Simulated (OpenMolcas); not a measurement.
# Nb⁴⁺ among point charges: CASSCF and CASPT2 levels and susceptibility

Aim: the splitting of the states of Nb⁴⁺ in the field of 6 point charges, its lowest levels with spin-orbit coupling and its magnetic susceptibility.

Program: OpenMolcas 26.06. Level of theory: state-averaged CASSCF and CASPT2, spin-orbit coupling by RASSI with atomic mean-field integrals. These are calculated values, not measurements, unless marked.

## 1. The system

| Item | Value |
| --- | --- |
| Species | Nb⁴⁺ (niobium, Z = 41, 37 electrons) |
| Basis | ANO-RCC-VDZP [6s5p3d1f], 43 functions |
| Scalar Hamiltonian | DKH2, point nucleus |
| Inactive shells | 1s 2s 2p 3s 3p 3d 4s 4p |
| Active space | 1 electron in 5 orbitals (4d) |
| Some configurations of this space | 4d |
| Orbitals | optimised for each spin and parity, averaged over all roots |

Outer shells as boxes (Hund's rule):

4d
```
4d [↑ ][  ][  ][  ][  ]
```

The ion sits among 6 point charges of -1 e arranged as an octahedron (Oh), 2.02 Å from the ion.

Each step is its own input file, run in one work folder so that later steps find the files of earlier ones. Labels, J, g values, rates, χT and fits are worked out afterwards by a script from the matrices that RASSI stores. The input lists half of the charges; inversion (Group=XYZ) makes the rest.

## 2. One- and two-electron integrals

a.inp reads:

```
&GATEWAY
Coord
1

Nb 0.0 0.0 0.0
Basis=ANO-RCC-VDZP
Group=XYZ
NoMove
AngMom=0.0 0.0 0.0
AMFI
XField
3 Angstrom 0
2.020000 0.000000 0.000000 -1.000000
0.000000 2.020000 0.000000 -1.000000
0.000000 0.000000 2.020000 -1.000000
&SEWARD
```

Launch:

```bash
$ OMP_NUM_THREADS=1 MOLCAS_MEM=1689 MOLCAS_PROJECT=a pymolcas a.inp > a.log
```

The log of the run:

```text
Basis set label: NB.ANO-RCC...6S5P3D1F.

      Electronic valence basis set:
      ------------------
      Associated Effective Charge  41.000000 au
      Associated Actual Charge     41.000000 au
      Nuclear Model: Point charge

      Shell  nPrim  nBasis  Cartesian Spherical Contaminant
         s      21       6        X
         p      18       5        X
         d      13       3                 X
         f       6       1                 X
                  Relativistic Douglas-Kroll-Hess integrals:
                    - DKH order of Hamiltonian: 2
                    - DKH order of Properties : 0
                  Atomic mean-field integrals
```

## 3. CASSCF: doublets of even parity, 5 roots

a.inp reads:

```
&RASSCF
FileOrb=start.orb
Symmetry=1
Spin=2
nActEl=1 0 0
Inactive=9 9
Ras2=5 0
CIRoot=5 5 1
SDav=5
CIMx=300
Iter=120 100
PrWF=0.3
OrbListing=Nothing
MaxOrb=0
>>> COPY $Project.JobIph JOB001
```

start.orb holds the contracted functions of the basis, ordered by shell, or the orbitals of the step before.

The log of the run:

```text
Wave function specifications:
      -----------------------------

      Number of closed shell electrons          36
      Number of electrons in active shells       1
      Max number of holes in RAS1 space          0
      Max nr of electrons in RAS3 space          0
      Number of inactive orbitals               18
      Number of active orbitals                  5
      Number of secondary orbitals              20
      Spin quantum number                      0.5
      State symmetry                             1
Orbital specifications:
      -----------------------

      Symmetry species                           1   2
                                                ag  au
      Frozen orbitals                            0   0
      Inactive orbitals                          9   9
      Active orbitals                            5   0
      RAS1 orbitals                              0   0
      RAS2 orbitals                              5   0
      RAS3 orbitals                              0   0
      Secondary orbitals                         7  13
      Deleted orbitals                           0   0
      Number of basis functions                 21  22
      Number of CSFs                             5
      Number of root(s) required                 5
      Iter CI   SX   CI       RASSCF       Energy    max ROT     max BLB   max BLB  Level Ln srch  Step   QN
          iter iter root      energy       change     param      element    value   shift minimum  type update
 Nr of preliminary CI iterations:   1
      Total energies have been shifted. Add                -3000.00 au
        1   1    5    0  -819.99842949    0.00E+00   2.69E-01*   7  13 2 -2.82E-01*  0.27   0.00    SX    NO
        2   1    5    0  -820.13932509   -1.41E-01*  4.45E-02    4  10 1 -3.47E-02*  0.31   0.00    SX    NO
        3   1    4    0  -820.14224711   -2.92E-03* -8.05E-03    9  15 2  4.18E-03*  0.32   0.00    SX    NO
        4   1    4    0  -820.14232729   -8.02E-05*  1.29E-03    8  14 2  1.34E-03*  0.32   0.00    SX    NO
        5   1    3    0  -820.14233021   -2.92E-06*  3.02E-04    8  14 2  2.69E-04*  0.32   1.25    QN   YES
        6   1    3    0  -820.14233034   -1.22E-07* -4.56E-06    6  15 2 -5.83E-06   0.32   1.00    QN   YES
        7   1    2    0  -820.14233034   -5.05E-11   6.95E-07    9  19 2  1.06E-06   0.32   1.07    QN   YES
      Convergence after  7 iterations
        8   1    2    0  -820.14233034    4.55E-13   6.95E-07    9  19 2  1.29E-07   0.32   1.07    QN   YES
      Natural orbitals and occupation numbers for root  1
      sym 1:   1.000000   0.000000   0.000000   0.000000   0.000000
      Natural orbitals and occupation numbers for root  2
      sym 1:   0.000000  -0.000000   0.000000   1.000000   0.000000
      Natural orbitals and occupation numbers for root  3
      sym 1:   0.000000   1.000000   0.000000   0.000000  -0.000000
::    RASSCF root number  1 Total energy:  -3820.15525799
::    RASSCF root number  2 Total energy:  -3820.15525799
::    RASSCF root number  3 Total energy:  -3820.15525799
::    RASSCF root number  4 Total energy:  -3820.12293885
::    RASSCF root number  5 Total energy:  -3820.12293885
```

## 4. State interaction with spin-orbit coupling

a.inp reads:

```
&RASSI
NrOfJobIphs=1 5
1 2 3 4 5
IphNames
JOB001
EJob
SpinOrbit
DIPRint=1.0
SOCoupling=1000.0
Subsets=2
Property=9
'ANGMOM' 1 'ANGMOM' 2 'ANGMOM' 3 'MLTPL  1' 1 'MLTPL  1' 2 'MLTPL  1' 3
'AMFI' 1 'AMFI' 2 'AMFI' 3
SOProperty=3
'ANGMOM' 1 'ANGMOM' 2 'ANGMOM' 3
```

The log of the run:

```text
SPIN-FREE ENERGIES:
  (Shifted by EMIN (a.u.) =      -3820.1552579923)

 SF State       Relative EMIN(au)   Rel lowest level(eV)    D:o, cm**(-1)      L_eff

     1             0.0000000000        0.0000000000              0.0000         2.0
     2             0.0000000000        0.0000000000              0.0000         2.0
     3             0.0000000000        0.0000000000              0.0000         2.0
     4             0.0323191416        0.8794486456           7093.2317         2.0
     5             0.0323191416        0.8794486456           7093.2317         2.0
     Dipole printing threshold changed to   1.00000000E+00
Eigenvalues of complex Hamiltonian:
   -----------------------------------
  (Shifted by EMIN (a.u.) =      -3820.1552579923)

 SO State       Relative EMIN(au)   Rel lowest level(eV)    D:o, cm**(-1)     J-value

     1            -0.0021049225        0.0000000000              0.0000         1.6
     2            -0.0021049225        0.0000000000              0.0000         1.5
     3            -0.0021049225        0.0000000000              0.0000         1.3
     4            -0.0021049225        0.0000000000              0.0000         1.2
     5             0.0032375087        0.1453749575           1172.5281         2.0
     6             0.0032375087        0.1453749575           1172.5281         2.0
     7             0.0328053097        0.9499558122           7661.9103         2.2
     8             0.0328053097        0.9499558122           7661.9103         2.2
     9             0.0328053097        0.9499558122           7661.9103         1.2
    10             0.0328053097        0.9499558122           7661.9103         1.2
Weights of the five most important spin-orbit-free states for each spin-orbit state.

 SO State  Total energy (au)           Spin-free states, spin, and weights
 -------------------------------------------------------------------------------------------------------
    1        -0.002105       3 0.5  0.6574    2 0.5  0.1655    1 0.5  0.1632    5 0.5  0.0105    4 0.5  0.0035
    2        -0.002105       2 0.5  0.5229    1 0.5  0.2441    3 0.5  0.2190    5 0.5  0.0088    4 0.5  0.0052
    3        -0.002105       3 0.5  0.4383    1 0.5  0.4079    2 0.5  0.1399    4 0.5  0.0087    5 0.5  0.0053
    4        -0.002105       1 0.5  0.4996    2 0.5  0.4864    4 0.5  0.0106    5 0.5  0.0033    3 0.5  0.0001
    5         0.003238       3 0.5  0.3333    1 0.5  0.3333    2 0.5  0.3333    4 0.5  0.0000    5 0.5  0.0000
    6         0.003238       1 0.5  0.3333    3 0.5  0.3333    2 0.5  0.3333    4 0.5  0.0000    5 0.5  0.0000
    7         0.032805       5 0.5  0.9861    3 0.5  0.0070    2 0.5  0.0070    4 0.5  0.0000    1 0.5  0.0000
    8         0.032805       5 0.5  0.9861    3 0.5  0.0070    2 0.5  0.0070    4 0.5  0.0000    1 0.5  0.0000
    9         0.032805       4 0.5  0.9861    1 0.5  0.0093    2 0.5  0.0023    3 0.5  0.0023    5 0.5  0.0000
   10         0.032805       4 0.5  0.9861    1 0.5  0.0093    2 0.5  0.0023    3 0.5  0.0023    5 0.5  0.0000
 -------------------------------------------------------------------------------------------------------
```

These steps took 1.4 s in all on 1 thread of Intel Xeon 6975P-C (Granite Rapids), shared host.

States without spin-orbit coupling:

| state | degeneracy | E (cm-1) | free-ion L (%) |
| --- | --- | --- | --- |
| 2T2 | 3 | 0 | D (100) |
| 2E | 2 | 7093 | D (100) |

With spin-orbit coupling:

```csv
E (cm-1),Degeneracy,Label,2S+1,g
0.0,4,Γ8,2,
1173,2,Γ7,2,2.00 2.00 2.00
7662,4,Γ8,2,
```

Principal g values are given for doublets only; a zero marks a field direction without first-order Zeeman splitting.

Powder χT (cm³ K/mol): 0.03 at 2 K, 0.03 at 5 K, 0.03 at 10 K, 0.03 at 20 K, 0.05 at 50 K, 0.07 at 100 K, 0.09 at 150 K, 0.11 at 200 K, 0.13 at 250 K, 0.16 at 300 K.

A ligand-field fit to the states below 45000 cm-1 gives 10Dq = 7093 cm-1, the gap between the two states.

## 5. CASPT2: IPEA 0.25, imaginary shift 0.1 (closed shells correlated: 4s 4p)

a.inp reads:

```
>>> COPY JOB001 $Project.JobIph
&CASPT2
Multistate=5 1 2 3 4 5
NoMult
Frozen=8 6
IPEA=0.25
Imaginary=0.1
MaxIter=60
WThr=0.0 0.3 0.05
PrWF=0.5
NoMix
```

Launch:

```bash
$ OMP_NUM_THREADS=1 MOLCAS_MEM=1689 MOLCAS_PROJECT=a pymolcas a.inp > a.log
```

The log of the run:

```text
Orbital specifications:
      -----------------------

      Symmetry species                           1   2
                                                ag  au
      Frozen orbitals                            8   6
      Inactive orbitals                          1   3
      Active orbitals                            5   0
      Secondary orbitals                         7  13
      Deleted orbitals                           0   0
      Number of basis functions                 21  22
Type of calculation                        SS-CASPT2
      Fock operator                              state-specific
      IPEA shift                                 0.25
      Real shift                                 0.00
      Imaginary shift                            0.10
      The input orbitals will be transformed to quasi-canonical
Reference energy:       -3820.1552579923
      E2 (Non-variational):      -0.1503227988
      Shift correction:          -0.0000867030
      E2 (Variational):          -0.1504095018
      Total energy:           -3820.3056674941
      Residual norm:              0.0000001072
      Reference weight:           0.96603
      Contributions to the CASPT2 correlation energy
      Active & Virtual Only:         -0.0000000000
      One Inactive Excited:          -0.0322816029
      Two Inactive Excited:          -0.1180411960
Reference energy:       -3820.1552579922
      E2 (Non-variational):      -0.1503225672
      Shift correction:          -0.0000867029
      E2 (Variational):          -0.1504092701
      Total energy:           -3820.3056672622
      Residual norm:              0.0000001084
      Reference weight:           0.96603
      Contributions to the CASPT2 correlation energy
      Active & Virtual Only:         -0.0000000000
      One Inactive Excited:          -0.0322817325
      Two Inactive Excited:          -0.1180408346
::    CASPT2 Root  1     Total energy:  -3820.30566749
::    CASPT2 Root  2     Total energy:  -3820.30566726
::    CASPT2 Root  3     Total energy:  -3820.30566726
::    CASPT2 Root  4     Total energy:  -3820.27322925
::    CASPT2 Root  5     Total energy:  -3820.27328621
```

This run took 0.47 s in all on 1 thread of Intel Xeon 6975P-C (Granite Rapids), shared host.

SS-CASPT2: lowest energy less the reference's lowest, -0.1504 hartree; reference weights 0.966.

Spin-free states, with their symmetry labels:

| state | degeneracy | E (cm-1) | free-ion L (%) |
| --- | --- | --- | --- |
| 2T2 | 3 | 0 | D (100) |
| 2E | 2 | 7113 | D (100) |

With spin-orbit coupling:

```tsv
E (cm-1)	Degeneracy	Label	2S+1	g
0	4	Γ8	2	
1170	2	Γ7	2	2.00 2.00 2.00
7680	4	Γ8	2
```

Powder χT (cm³ K/mol): 0.03 at 2 K, 0.03 at 5 K, 0.03 at 10 K, 0.03 at 20 K, 0.05 at 50 K, 0.07 at 100 K, 0.09 at 150 K, 0.11 at 200 K, 0.13 at 250 K, 0.16 at 300 K.

A ligand-field fit to the states below 45000 cm-1 gives 10Dq = 7113 cm-1, the gap between the two states.

## 6. The methods side by side

A. CASSCF
B. SS-CASPT2, IPEA 0.25, imaginary shift 0.1 (closed shells correlated: 4s 4p)

| method | ground state | first state of that spin (cm-1) | first gap with spin-orbit (cm-1) | χT at 300 K |
| --- | --- | --- | --- | --- |
| A | 2T2 | 2E 7093 | 1172.5 | 0.16 |
| B | 2T2 | 2E 7113 | 1172.3 | 0.16 |

## 7. Results

```
                                            quantity                                                                        value
                                              method  SS-CASPT2, IPEA 0.25, imaginary shift 0.1 (closed shells correlated: 4s 4p)
                              spin-free ground state                                              2T2, 3-fold in its orbital part
first state of the same spin within the active space                                                              2E at 7110 cm⁻¹
                                        lowest level                                                                    4-fold Γ8
                                          next level                                                                  1172.3 cm⁻¹
                                         χT at 300 K                                                               0.16 cm³ K/mol
                           effective moment at 300 K                                                                      1.11 μB
```

Cost by method:

| method | time of its own steps | time with the reference |
| --- | --- | --- |
| A. CASSCF | 1.4 s | 1.4 s |
| B. SS-CASPT2, IPEA 0.25, imaginary shift 0.1, +4s 4p | 0.47 s | 1.9 s |

Times are of one thread on a shared host.

In words: The spin-free ground state (2T2) comes to 100 % from free-ion D terms and keeps the highest spin of the shell. χT at 300 K is 0.16, against 0.38 cm³ K/mol for the spin alone, so orbital moment lowers it. A ligand-field fit to the states below 45000 cm-1 gives 10Dq = 7113 cm-1, the gap between the two states. CASPT2 does not keep the components of a term degenerate, and the means are used. The field of point charges can differ much from that of real complexes. This is an electrostatic model: the charges have no orbitals.
